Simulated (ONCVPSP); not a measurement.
# An ONCV potential for lithium, from input to tests

Do these settings give a usable potential? It is generated, then checked for transferability, scattering, ghosts and hardness.

Method: ONCVPSP 4.0.1, PBEsol, scalar-relativistic.

**1. The design**

The settings as typed:

| Quantity | Value |
| --- | --- |
| element | lithium (Li, Z = 3) |
| type | optimised norm-conserving Vanderbilt (ONCV) |
| frozen core | none |
| valence charge | 3 |
| reference configuration | 1s2 2s1 |
| partial waves | 1s+2s: rc 1.30 bohr, ncon 5, nbas 10, qcut 9.6 1/bohr, 2 projectors; p scattering state at 0.13 Ha: rc 1.25 bohr, ncon 4, nbas 8, qcut 5.9 1/bohr, 3 projectors, debl 0.7 Ha; d scattering state at 0.36 Ha: rc 1.15 bohr, ncon 5, nbas 10, qcut 7.1 1/bohr, local |
| local potential | the d channel |
| core correction | not asked for |

An earlier all-electron run gives the scale for the radii.

All-electron outer shells of the reference configuration (PBEsol, scalar-relativistic, ld1.x):

| shell | level (eV) | outermost node (bohr) | outermost maximum (bohr) |
| --- | --- | --- | --- |
| 1s | -51.37 | – | 0.36 |
| 2s | -2.82 | 0.84 | 3.16 |
| 2p | -1.06 | – | 3.91 |

**2. Generating the potential**

Contents of Li.dat:

```
# ATOM AND REFERENCE CONFIGURATION
# atsym  z   nc   nv     iexc    psfile
  Li 3.00    0    2  -116133      upf
#
#   n    l    f
    1    0    2.00
    2    0    1.00
#
# PSEUDOPOTENTIAL AND OPTIMIZATION
# lmax
    2
#
#   l,   rc,      ep,       ncon, nbas, qcut
    0    1.30    0.00    5   10    9.60
    1    1.25    0.13    4    8    5.90
    2    1.15    0.36    5   10    7.10
#
# LOCAL POTENTIAL
# lloc, lpopt,  rc(5),   dvloc0
    2    5    1.15    0.00
#
# VANDERBILT-KLEINMAN-BYLANDER PROJECTORs
# l, nproj, debl
    0    2    1.00
    1    3    0.70
    2    0    3.40
#
# MODEL CORE CHARGE
# icmod, fcfact, rcfact
    0    0.00    0.00
#
# LOG DERIVATIVE ANALYSIS
# epsh1, epsh2, depsh
   -3.00    5.00    0.02
#
# OUTPUT GRID
# rlmax, drl
    6.00    0.01
#
# TEST CONFIGURATIONS
# ncnf
    4
# nvcnf
#   n    l    f
    2
    1    0    2.00
    2    0    0.00
#
    2
    1    0    2.00
    2    0    0.50
#
    3
    1    0    2.00
    2    0    0.00
    2    1    1.00
#
    2
    1    0    1.00
    2    0    1.00
#
```

On the command line:

```bash
$ oncvpsp.x < Li.dat > Li.out
```

What the program wrote to Li.out (without the consistency checks and plot data):

```text
ONCVPSP  (Optimized Norm-Conservinng Vanderbilt PSeudopotential)
scalar-relativistic version 4.0.1

#   n    l    f        energy (Ha)
    1    0    2.00    -1.8879180E+00
    2    0    1.00    -1.0370434E-01

Reference configufation results
  iterations    20
  all-electron total energy (Ha)   -7.38781492D+00

Begin loop to  construct optimized pseudo wave functions
and semi-local pseudopoentials for all angular momenta

Calculating optimized projector #   1

 for l=   0

    Fraction of norm inside rc  0.955826
    Optimizing pswf for qcut=   9.60 a_B^-1,  ecut=  46.07 Ha
    Residual kinetic energy error=  8.90D-06 Ha

    Energy error per electron        Cutoff
         Ha          eV             Ha
         0.01000     0.27211       26.61
         0.00100     0.02721       34.08
         0.00010     0.00272       39.98
         0.00001     0.00027       46.16

Calculating optimized projector #   2

 for l=   0

    Fraction of norm inside rc  0.020973
    Optimizing pswf for qcut=   9.60 a_B^-1,  ecut=  46.07 Ha
    Residual kinetic energy error=  8.33D-07 Ha

    Energy error per electron        Cutoff
         Ha          eV             Ha
         0.01000     0.27211       14.17
         0.00100     0.02721       25.45
         0.00010     0.00272       34.21
         0.00001     0.00027       40.76

   Wellstate for l =  1  n =  2
     eigenvalue =   0.1300
     asymptotic potential =   0.6300
     half-point radius =  4.1629

   Wellstate for l =  1  n =  3
     eigenvalue =   0.8300
     asymptotic potential =   1.3300
     half-point radius =  4.1990

   Wellstate for l =  1  n =  4
     eigenvalue =   1.5300
     asymptotic potential =   2.0300
     half-point radius =  4.6292

Calculating optimized projector #   1

 for l=   1

    Fraction of norm inside rc  0.076494
    Optimizing pswf for qcut=   5.89 a_B^-1,  ecut=  17.36 Ha
    Residual kinetic energy error=  1.02D-04 Ha

    Energy error per electron        Cutoff
         Ha          eV             Ha
         0.01000     0.27211        4.23
         0.00100     0.02721       10.04
         0.00010     0.00272       17.51
         0.00001     0.00027       92.46

Calculating optimized projector #   2

 for l=   1

    Fraction of norm inside rc  0.128392
    Optimizing pswf for qcut=   5.89 a_B^-1,  ecut=  17.36 Ha
    Residual kinetic energy error=  2.60D-04 Ha

    Energy error per electron        Cutoff
         Ha          eV             Ha
         0.01000     0.27211        6.83
         0.00100     0.02721       13.36
         0.00010     0.00272       20.59
         0.00001     0.00027       69.95

Calculating optimized projector #   3

 for l=   1

    Fraction of norm inside rc  0.109941
    Optimizing pswf for qcut=   5.89 a_B^-1,  ecut=  17.36 Ha
    Residual kinetic energy error=  4.08D-04 Ha

    Energy error per electron        Cutoff
         Ha          eV             Ha
         0.01000     0.27211        8.08
         0.00100     0.02721       14.81
         0.00010     0.00272       21.38
         0.00001     0.00027       58.06

   Wellstate for l =  2  n =  3
     eigenvalue =   0.3600
     asymptotic potential =   0.8600
     half-point radius =  5.6489

Calculating optimized projector #   1

 for l=   2

    Fraction of norm inside rc  0.001729
    Optimizing pswf for qcut=   7.10 a_B^-1,  ecut=  25.19 Ha
    Residual kinetic energy error=  1.17D-06 Ha

    Energy error per electron        Cutoff
         Ha          eV             Ha
         0.01000     0.27211        1.23
         0.00100     0.02721        2.09
         0.00010     0.00272        6.24
         0.00001     0.00027       11.56

Construct Vanderbilt / Kleinmman-Bylander projectors

B matrix Hermiticity error, ll=   0
   1   2    3.2166E-05

  Orthonormal projector coefficients -6.9299E+00 -1.6246E+00

B matrix Hermiticity error, ll=   1
   1   2    5.6879E-06
   1   3   -1.2935E-05
   2   3    1.0133E-05

  Orthonormal projector coefficients -1.3232E+02 -4.4704E+00 -1.0993E+00

Pseudoatom total energy   -7.171786

Diagnostic tests using Vanderbilt-Kleinman-Bylander pseudopotentials
  1 or more projectors used as specified by nproj input data

   l    rcore       rmatch      e in        delta e   norm test  slope test

   0   1.3047798   1.3443958  -1.8879180   0.0000010   1.0000613   1.0000512
   0   1.3047798   1.3443958  -0.1037043   0.0000006   1.0000115   1.0000100

   1   1.2512710   1.2892623   0.1300000   0.0000058   1.0000310   1.0000310
   1   1.2512710   1.2892623   0.8300000   0.0000086   1.0000497   1.0000497
   1   1.2512710   1.2892623   1.5300000   0.0000104   1.0000739   1.0000739

   2   1.1507464   1.1856856   0.3600000   0.0000089   1.0000005   1.0000005

 Testing for bound ghosts
   n   l    E NL Schr. Eq   E Basis Diag.   E Cutoff

   1   0       -1.887917       -1.887860    263.34
   2   0       -0.103704        0.150761    263.34

       1                       -1.840023    250.62  WARNING - GHOST(-)
   2   1       -0.038790        0.253550    250.62

 Testing for highly-localized positive-energy ghosts
       l    <radius>/rc     E Basis Diag.   E Cutoff

Test configuration 0

   n   l     f        eae           eps        diff
   1   0  2.0000   -1.88791799   -1.88791698    1.01D-06
   2   0  1.0000   -0.10370434   -0.10370379    5.50D-07

    Total energies and differences
      AE_ref= -7.38781492D+00  AE_tst= -7.38781492D+00  dif=  0.00D+00
      PS_ref= -7.17178632D+00  PS_tst= -7.17178632D+00  dif= -2.66D-15
      PSP excitation error=  2.66D-15

Test configuration 1

   n   l     f        eae           eps        diff
   1   0  2.0000   -2.19924438   -2.19807919    1.17D-03

    Total energies and differences
      AE_ref= -7.38781492D+00  AE_tst= -7.19720711D+00  dif=  1.91D-01
      PS_ref= -7.17178632D+00  PS_tst= -6.98119029D+00  dif=  1.91D-01
      PSP excitation error=  1.18D-05

Test configuration 2

   n   l     f        eae           eps        diff
   1   0  2.0000   -2.03020864   -2.02976410    4.45D-04
   2   0  0.5000   -0.19286282   -0.19285286    9.97D-06

    Total energies and differences
      AE_ref= -7.38781492D+00  AE_tst= -7.31383449D+00  dif=  7.40D-02
      PS_ref= -7.17178632D+00  PS_tst= -7.09780772D+00  dif=  7.40D-02
      PSP excitation error=  1.83D-06

Test configuration 3

   n   l     f        eae           eps        diff
   1   0  2.0000   -1.94492385   -1.94349462    1.43D-03
   2   1  1.0000   -0.05651817   -0.05651809    7.55D-08

    Total energies and differences
      AE_ref= -7.38781492D+00  AE_tst= -7.32309430D+00  dif=  6.47D-02
      PS_ref= -7.17178632D+00  PS_tst= -7.10708213D+00  dif=  6.47D-02
      PSP excitation error=  1.64D-05

Test configuration 4

   n   l     f        eae           eps        diff
   1   0  1.0000   -3.13084298   -3.04035586    9.05D-02
   2   0  1.0000   -0.45163601   -0.44834134    3.29D-03

    Total energies and differences
      AE_ref= -7.38781492D+00  AE_tst= -4.89706213D+00  dif=  2.49D+00
      PS_ref= -7.17178632D+00  PS_tst= -4.72069060D+00  dif=  2.45D+00
      PSP excitation error=  3.97D-02
```

It took 4.2 s on 1 thread, shared host.

All-electron and pseudo partial waves u(r) = r·R(r), from the program's wave files:

```csv
r (bohr),1s AE,1s PS
0.065,0.4939,0.2935
0.130,0.8156,0.5676
0.195,1.0131,0.8054
0.260,1.1221,0.9945
0.325,1.1689,1.1276
0.390,1.1726,1.2036
0.455,1.1468,1.2267
0.520,1.1016,1.2053
0.585,1.0439,1.1501
0.650,0.9791,1.0730
0.715,0.9108,0.9846
0.780,0.8417,0.8934
0.845,0.7736,0.8055
0.910,0.7079,0.7248
0.975,0.6452,0.6526
1.040,0.5863,0.5887
1.105,0.5313,0.5318
1.170,0.4803,0.4804
1.235,0.4333,0.4333
1.300,0.3903,0.3902
1.365,0.3509,0.3509
1.430,0.3150,0.3150
1.495,0.2824,0.2824
1.560,0.2529,0.2529
1.625,0.2262,0.2262
1.690,0.2021,0.2021
```

**3. Transferability, from the output's test configurations**

Excitation and ionisation energies from 1s2 2s1, with the error of the potential.

```csv
valence configuration,charge,ΔE all-electron (eV),error AE − PS (meV)
1s2 2s0,+1,5.187,+0.3
1s2 2s0.5,+0.5,2.013,0.0
1s2 2s0 2p1,0,1.761,+0.4
1s1 2s1,+1,67.778,+1080
```

**4. Does it scatter like the atom?**

Taken from the files of the generation run. The phase is arctan(r·R′/R) of the radial function R, unwrapped, with energies in Ha. A pole is an energy at which the radial function vanishes at the test radius. The pseudo phase is shifted by a multiple of π to meet the all-electron one at the reference energy. Levels narrower than the energy grid can be missing from the poles. The last column is the largest difference on the grid between −0.5 and +0.5 Ha.

| channel | radius (bohr) | reference (Ha) | poles AE | poles PS | window around the reference with phases within 0.05 rad (Ha) | largest difference near zero (rad) |
| --- | --- | --- | --- | --- | --- | --- |
| s | 1.32 | -0.10 | -1.61 | -1.61 | the whole range | 0.000 |
| p | 1.27 | 0.13 | 3.97 | -2.00, 3.97 | above -2.0 | 0.000 |
| d | 1.16 | 0.36 | none | none | the whole range | 0.000 |

Phases (rad) along the scan:

```csv
E (Ha),s AE,s PS,d AE,d PS
-2.98,0.889,0.889,1.211,1.211
-2.54,0.504,0.504,1.191,1.191
-2.10,-0.768,-0.768,1.168,1.168
-1.66,-1.530,-1.530,1.141,1.141
-1.22,-1.781,-1.781,1.110,1.110
-0.78,-1.939,-1.939,1.072,1.072
-0.34,-2.094,-2.094,1.026,1.026
0.10,-2.291,-2.291,0.969,0.969
0.54,-2.583,-2.583,0.897,0.897
0.98,-3.014,-3.014,0.804,0.804
1.42,-3.510,-3.509,0.681,0.681
1.86,-3.896,-3.896,0.518,0.518
2.30,-4.143,-4.142,0.302,0.303
2.74,-4.300,-4.299,0.035,0.037
3.18,-4.405,-4.404,-0.258,-0.256
3.62,-4.481,-4.480,-0.532,-0.530
4.06,-4.538,-4.537,-0.757,-0.755
4.50,-4.585,-4.583,-0.930,-0.928
4.94,-4.623,-4.621,-1.060,-1.058
```

**5. Convergence and ghost test**

Read off the output, the cutoffs (Ha) at which the residual kinetic energy of the hardest occupied pseudo-wave falls to 1 and 0.1 mHa per electron: 34 Ha and 40 Ha.

The program's own ghost test: GHOST(-) flagged for p at -50.1 eV; no localised positive-energy state flagged.

Cutoff (Ha) at which the first wave of each channel reaches a given error (Ha per electron):

```csv
error,s,p,d
1.0e-02,26.6,4.2,1.2
3.2e-03,30.5,7.0,1.6
1.0e-03,34.1,10.0,2.1
3.2e-04,37.0,13.4,3.6
1.0e-04,40.0,17.5,6.2
3.2e-05,42.8,37.4,9.0
1.0e-05,46.2,92.5,11.6
```

**6. What came out**

| quantity | value |
| --- | --- |
| cutoffs for 1 and 0.1 mHa per electron, occupied waves | 34 Ha and 40 Ha |
| bound ghosts | p at -50.07 eV |
| GHOST(+) flags | none at low energy |
| largest test error (AE − PS) | +1080 meV, for 1s1 2s1 |
| largest phase difference near zero energy, channels read | 0.000 rad |

What this shows: A bound ghost (p) makes it unfit for use: electrons can fall into a state that the atom doesn't have. The worst unpolarised test, 1s1 2s1, is off by 1080 meV on 67.8 eV; by total energies transferability rates as poor. That test lies far up in energy; among those under 40 eV, nearer to bonding, the largest error is 0.4 meV. It counts as of middling hardness, with 34 Ha needed at the looser tolerance. At the looser tolerance the 1s wave is the slowest; 2s needs 25 Ha. Near zero energy the phases of the channels with partial waves agree within 0.001 rad. The pseudo curves have a pole with no partner nearby in the atom's: p at -2.00 Ha.
